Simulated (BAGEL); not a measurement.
# SiN2H4F (SMILES N[Si](N)F) at 3 levels

Aim: a comparison of 3 runs (UHF/3-21G, UHF/6-31G*, UHF/def2-SVPD) of SiN2H4F. 

Program for the calculation: BAGEL 1.2.2.

### 1 The system as given

The species is SiN2H4F (8 atoms), meant as a doublet with charge 0. As SMILES, `N[Si](N)F`. One bond was lengthened or shortened from a relaxed shape.

Bond lengths: N1–Si2 1.712 Å, Si2–N3 1.701 Å, Si2–F4 1.611 Å, N1–H5 1.159 Å, N1–H6 1.008 Å, N3–H7 1.005 Å, N3–H8 1.009 Å. Angles: N1–Si2–N3 106.6°, N1–Si2–F4 103.4°, N3–Si2–F4 115.9°, Si2–N1–H5 119.3°, Si2–N1–H6 119.1°, Si2–N3–H7 121.7°, Si2–N3–H8 121.3°, H5–N1–H6 111.5°, H7–N3–H8 112.7°.

### 2 The energy at UHF/3-21G (density fitting with qzvpp-jkfit) (run 1)

File calc.json:

```json
{ "bagel": [

{
  "title": "molecule",
  "basis": "3-21g",
  "df_basis": "qzvpp-jkfit",
  "angstrom": "true",
  "geometry": [
    { "atom": "N", "xyz": [      -0.737365,       0.983880,      -0.239111 ] },
    { "atom": "Si", "xyz": [       0.594735,      -0.068320,      -0.460511 ] },
    { "atom": "N", "xyz": [       0.857835,      -0.840920,       1.031489 ] },
    { "atom": "F", "xyz": [       0.122835,      -1.018820,      -1.673211 ] },
    { "atom": "H", "xyz": [      -1.331700,       1.348900,      -1.165000 ] },
    { "atom": "H", "xyz": [      -0.686265,       1.697080,       0.470989 ] },
    { "atom": "H", "xyz": [       1.726135,      -1.302420,       1.241289 ] },
    { "atom": "H", "xyz": [       0.088635,      -1.189920,       1.583989 ] }
  ]
},

{ "title": "uhf", "charge": 0, "nopen": 1 },

{ "title": "print", "file": "orbitals.molden", "orbitals": "true" }

]}
```

On the command line:

```sh
BAGEL_NUM_THREADS=1 BAGEL calc.json > calc.out
```

Output:

```text
* using 1 threads per process

  ===============================================================
  ===============================================================

  *** Geometry ***

  { "atom" : "N", "xyz" : [     -1.393418,      1.859264,     -0.451854 ] },
  { "atom" : "Si", "xyz" : [      1.123886,     -0.129106,     -0.870240 ] },
  { "atom" : "N", "xyz" : [      1.621073,     -1.589108,      1.949232 ] },
  { "atom" : "F", "xyz" : [      0.232125,     -1.925291,     -3.161911 ] },
  { "atom" : "H", "xyz" : [     -2.516548,      2.549052,     -2.201531 ] },
  { "atom" : "H", "xyz" : [     -1.296853,      3.207016,      0.890040 ] },
  { "atom" : "H", "xyz" : [      3.261922,     -2.461217,      2.345696 ] },
  { "atom" : "H", "xyz" : [      0.167496,     -2.248623,      2.993305 ] },

  Number of auxiliary basis functions:      431

  Since a DF basis is specified, we compute 2- and 3-index integrals:
    o Being stored without compression. Storage requirement is 0.008 GB

  Number of basis functions:       48
  Number of electrons      :       41

    * METHOD: MOLECULE                             0.11

  *** Open-shell HF ***

  === Nuclear Repulsion ===
   174.3479401622

      * DIIS with orbital gradients will be used.

  === UHF iteration (3-21g) ===
      0       -496.78510656          0.06694774           0.04
      1       -496.93960058          0.03401244           0.04
      2       -496.97566551          0.01854447           0.04
      3       -496.98881979          0.00092152           0.04
      4       -496.98913466          0.00036375           0.04
      5       -496.98916734          0.00012944           0.04
      6       -496.98918182          0.00004236           0.04
      7       -496.98918398          0.00001732           0.04
      8       -496.98918449          0.00000683           0.04
      9       -496.98918454          0.00000236           0.04
     10       -496.98918455          0.00000085           0.04
     11       -496.98918455          0.00000044           0.04
     12       -496.98918455          0.00000019           0.04
     13       -496.98918455          0.00000007           0.04
     14       -496.98918455          0.00000002           0.04
     15       -496.98918455          0.00000001           0.04
     16       -496.98918455          0.00000000           0.04
    * SCF iteration converged.

    * S^2 (UHF) is 0.7542

    * Permanent dipole moment:
           (   -0.263969,    -0.560413,    -0.606322) a.u.

    * METHOD: UHF                                  0.80

    * METHOD: PRINT                                0.00

  ===============================================================
```

Wall time 1 s (1 thread of Arm Neoverse V2, shared host).

### 3 A single-point energy at UHF/6-31G(d) (density fitting with qzvpp-jkfit, spherical functions) (run 2)

File calc.json:

```json
{ "bagel" : [

{
  "title" : "molecule",
  "basis" : "6-31gs.json",
  "df_basis" : "qzvpp-jkfit",
  "angstrom" : true,
  "geometry" : [
    { "atom" : "N", "xyz" : [      -0.737365,       0.983880,      -0.239111 ] },
    { "atom" : "Si", "xyz" : [       0.594735,      -0.068320,      -0.460511 ] },
    { "atom" : "N", "xyz" : [       0.857835,      -0.840920,       1.031489 ] },
    { "atom" : "F", "xyz" : [       0.122835,      -1.018820,      -1.673211 ] },
    { "atom" : "H", "xyz" : [      -1.331700,       1.348900,      -1.165000 ] },
    { "atom" : "H", "xyz" : [      -0.686265,       1.697080,       0.470989 ] },
    { "atom" : "H", "xyz" : [       1.726135,      -1.302420,       1.241289 ] },
    { "atom" : "H", "xyz" : [       0.088635,      -1.189920,       1.583989 ] }
  ]
},

{
  "title" : "uhf",
  "nopen" : 1
},

{
  "title" : "print",
  "file" : "orbitals.molden",
  "orbitals" : true
}

]}
```

The basis set 6-31G* is read from a file made from the Basis Set Exchange's data (not shown).

On the command line:

```sh
BAGEL_NUM_THREADS=1 BAGEL calc.json > calc.out
```

Output:

```text
* using 1 threads per process

  ===============================================================
  ===============================================================

  *** Geometry ***

  { "atom" : "N", "xyz" : [     -1.393418,      1.859264,     -0.451854 ] },
  { "atom" : "Si", "xyz" : [      1.123886,     -0.129106,     -0.870240 ] },
  { "atom" : "N", "xyz" : [      1.621073,     -1.589108,      1.949232 ] },
  { "atom" : "F", "xyz" : [      0.232125,     -1.925291,     -3.161911 ] },
  { "atom" : "H", "xyz" : [     -2.516548,      2.549052,     -2.201531 ] },
  { "atom" : "H", "xyz" : [     -1.296853,      3.207016,      0.890040 ] },
  { "atom" : "H", "xyz" : [      3.261922,     -2.461217,      2.345696 ] },
  { "atom" : "H", "xyz" : [      0.167496,     -2.248623,      2.993305 ] },

  Number of auxiliary basis functions:      431

  Since a DF basis is specified, we compute 2- and 3-index integrals:
    o Being stored without compression. Storage requirement is 0.016 GB

  Number of basis functions:       68
  Number of electrons      :       41

    * METHOD: MOLECULE                             0.15

  *** Open-shell HF ***

  === Nuclear Repulsion ===
   174.3479401622

      * DIIS with orbital gradients will be used.

  === UHF iteration (6-31gs.json) ===
      0       -499.30901718          0.05725361           0.06
      1       -499.53580080          0.03334855           0.06
      2       -499.60403869          0.01936944           0.06
      3       -499.63676807          0.00106041           0.06
      4       -499.63731097          0.00035156           0.06
      5       -499.63735833          0.00013043           0.06
      6       -499.63737845          0.00004901           0.06
      7       -499.63738277          0.00001506           0.06
      8       -499.63738353          0.00000678           0.06
      9       -499.63738373          0.00000269           0.06
     10       -499.63738376          0.00000112           0.06
     11       -499.63738376          0.00000051           0.06
     12       -499.63738376          0.00000017           0.07
     13       -499.63738376          0.00000006           0.06
     14       -499.63738376          0.00000002           0.07
     15       -499.63738376          0.00000001           0.06
     16       -499.63738376          0.00000001           0.06
    * SCF iteration converged.

    * S^2 (UHF) is 0.7537

    * Permanent dipole moment:
           (   -0.101754,    -0.450236,    -0.611232) a.u.

    * METHOD: UHF                                  1.19

    * METHOD: PRINT                                0.01

  ===============================================================
```

Wall time 1.5 s (1 thread of Arm Neoverse V2, shared host).

### 4 A single-point energy at UHF/def2-SVPD (density fitting with qzvpp-jkfit) (run 3)

File input.json:

```json
{ "bagel": [

{
  "title": "molecule",
  "basis": "def2-svpd.json",
  "df_basis": "qzvpp-jkfit",
  "angstrom": true,
  "geometry": [
    { "atom": "N", "xyz": [      -0.737365,       0.983880,      -0.239111 ] },
    { "atom": "Si", "xyz": [       0.594735,      -0.068320,      -0.460511 ] },
    { "atom": "N", "xyz": [       0.857835,      -0.840920,       1.031489 ] },
    { "atom": "F", "xyz": [       0.122835,      -1.018820,      -1.673211 ] },
    { "atom": "H", "xyz": [      -1.331700,       1.348900,      -1.165000 ] },
    { "atom": "H", "xyz": [      -0.686265,       1.697080,       0.470989 ] },
    { "atom": "H", "xyz": [       1.726135,      -1.302420,       1.241289 ] },
    { "atom": "H", "xyz": [       0.088635,      -1.189920,       1.583989 ] }
  ]
},

{ "title": "uhf", "nopen": 1 },

{ "title": "print", "file": "orbitals.molden", "orbitals": true }

]}
```

The basis set def2-SVPD is read from a file made from the Basis Set Exchange's data (not shown).

On the command line:

```sh
BAGEL_NUM_THREADS=1 BAGEL input.json > input.out
```

Output:

```text
* using 1 threads per process

  ===============================================================
  ===============================================================

  *** Geometry ***

  { "atom" : "N", "xyz" : [     -1.393418,      1.859264,     -0.451854 ] },
  { "atom" : "Si", "xyz" : [      1.123886,     -0.129106,     -0.870240 ] },
  { "atom" : "N", "xyz" : [      1.621073,     -1.589108,      1.949232 ] },
  { "atom" : "F", "xyz" : [      0.232125,     -1.925291,     -3.161911 ] },
  { "atom" : "H", "xyz" : [     -2.516548,      2.549052,     -2.201531 ] },
  { "atom" : "H", "xyz" : [     -1.296853,      3.207016,      0.890040 ] },
  { "atom" : "H", "xyz" : [      3.261922,     -2.461217,      2.345696 ] },
  { "atom" : "H", "xyz" : [      0.167496,     -2.248623,      2.993305 ] },

  Number of auxiliary basis functions:      431

  Since a DF basis is specified, we compute 2- and 3-index integrals:
    o Being stored without compression. Storage requirement is 0.049 GB

  Number of basis functions:      119
  Number of electrons      :       41

    * METHOD: MOLECULE                             0.18

  *** Open-shell HF ***

  === Nuclear Repulsion ===
   174.3479401622

      * DIIS with orbital gradients will be used.

  === UHF iteration (def2-svpd.json) ===
      0       -499.02967249          0.04324777           0.13
      1       -499.28477508          0.03022671           0.13
      2       -499.37858788          0.01734099           0.13
      3       -499.43175737          0.00121563           0.13
      4       -499.43265028          0.00040748           0.13
      5       -499.43273546          0.00014242           0.14
      6       -499.43275997          0.00005034           0.13
      7       -499.43276622          0.00001955           0.14
      8       -499.43276738          0.00000836           0.14
      9       -499.43276764          0.00000437           0.13
     10       -499.43276771          0.00000189           0.14
     11       -499.43276773          0.00000088           0.13
     12       -499.43276773          0.00000051           0.14
     13       -499.43276773          0.00000017           0.13
     14       -499.43276773          0.00000008           0.13
     15       -499.43276773          0.00000004           0.13
     16       -499.43276773          0.00000002           0.13
     17       -499.43276773          0.00000001           0.13
     18       -499.43276773          0.00000001           0.13
    * SCF iteration converged.

    * S^2 (UHF) is 0.7534

    * Permanent dipole moment:
           (    0.001270,    -0.424619,    -0.660926) a.u.

    * METHOD: UHF                                  2.70

    * METHOD: PRINT                                0.02

  ===============================================================
```

It took 3.3 s on 1 thread of Arm Neoverse V2, shared host; peak memory 0.14 GiB.

### 5 All runs side by side

```
run                                                               level  energy (Eh)  dipole moment (D)   ⟨S²⟩  wall time
  1                        UHF/3-21G (density fitting with qzvpp-jkfit)  -496.989185               2.20  0.754        1 s
  2  UHF/6-31G* (density fitting with qzvpp-jkfit, spherical functions)  -499.637384               1.95  0.754      1.5 s
  3                    UHF/def2-SVPD (density fitting with qzvpp-jkfit)  -499.432768               2.00  0.753      3.3 s
```

### 6 Outcome

```
            quantity          value
 run 3: total energy  -499.43277 Eh
run 3: dipole moment         2.00 D
         run 3: ⟨S²⟩          0.753
```

**Reading.** The dipole moment (its size) runs from 1.95 D (UHF/6-31G*) to 2.20 D (UHF/3-21G). All runs together took 5.8 s, the longest 3.3 s.
